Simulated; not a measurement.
CH3AlFN, SMILES N=[CH][AlH][F], a rigid scan of one bond angle

Run with the program's Python interface.

`bend_ch3alfn.py`
```python
"""Bending curve of CH3AlFN."""

import dft as az
from ase import Atoms

params = {
    "basis_set": "6-31G*",
    "functional": "r2scan",
    "vdw": "d4",
    "force_tol": 0.02,
}

atoms = Atoms(["N", "C", "Al", "F", "H", "H", "H"], positions=[
    [-0.8332, 1.4154, 0.3324],
    [0.1063, 0.6996, 0.6174],
    [0.4102, -0.9926, -0.3546],
    [-0.5853, -1.4984, -1.6722],
    [-1.5395, 1.2041, -0.4484],
    [0.7864, 1.0086, 1.413],
    [1.7163, -1.9048, 0.0666],
])

# relax first, so that the scan starts from a minimum
first = (
    az.Crystal.molecule_from_ase(atoms).calculation()
    .basis(gaussian=params["basis_set"])
    .functional(params["functional"], dispersion=params["vdw"])
    .relax(force_tolerance=params["force_tol"], max_steps=80)
)
atoms.positions = first.run(threads=1).report["positions_ang"]

rows = []
for angle in [90, 100, 110, 120, 135, 150, 165, 179]:
    bent = atoms.copy()
    bent.set_angle(1, 0, 4, angle, indices=[4])
    calculation = (
        az.Crystal.molecule_from_ase(bent).calculation()
        .basis(gaussian=params["basis_set"])
        .functional(params["functional"], dispersion=params["vdw"])
    )
    rows.append((angle, calculation.run(threads=1).report["free_energy_ev"]))
floor = min(e for _, e in rows)
for angle, e in rows:
    print(f"angle C1-N0-H4 = {angle:3d} deg   {1000 * (e - floor):9.1f} meV")
```

```console
$ python bend_ch3alfn.py
angle C1-N0-H4 =  90 deg       424.7 meV
angle C1-N0-H4 = 100 deg        96.9 meV
angle C1-N0-H4 = 110 deg         0.0 meV
angle C1-N0-H4 = 120 deg        87.4 meV
angle C1-N0-H4 = 135 deg       456.1 meV
angle C1-N0-H4 = 150 deg       951.4 meV
angle C1-N0-H4 = 165 deg      1378.9 meV
angle C1-N0-H4 = 179 deg      1563.0 meV
```

The scan is rigid, and the energies are electronic, in a modest basis. The zero is the lowest point of the grid, which needn't be the minimum. Run time: 77 s on 1 thread of Arm Neoverse V1 (shared host), peak memory 0.24 GiB.
